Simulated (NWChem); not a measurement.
C$_{4}$H$_{7}$Cl; SMILES CC(C)=CCl

Program: NWChem. Structure relaxed at the PBE0/def2-SVP level. No frequency run checked for a minimum. Level: M06-2X/def2-SVP with COSMO at NWChem's default radii, gas-phase geometry; rows give the dielectric constant.

```csv
dielectric constant,electrostatic solvation energy (kcal/mol),dipole in solution (D)
1.5,-0.7,2.06
2.0,-1.1,2.17
7.6,-2.0,2.44
11.7,-2.1,2.48
20.7,-2.2,2.52
```
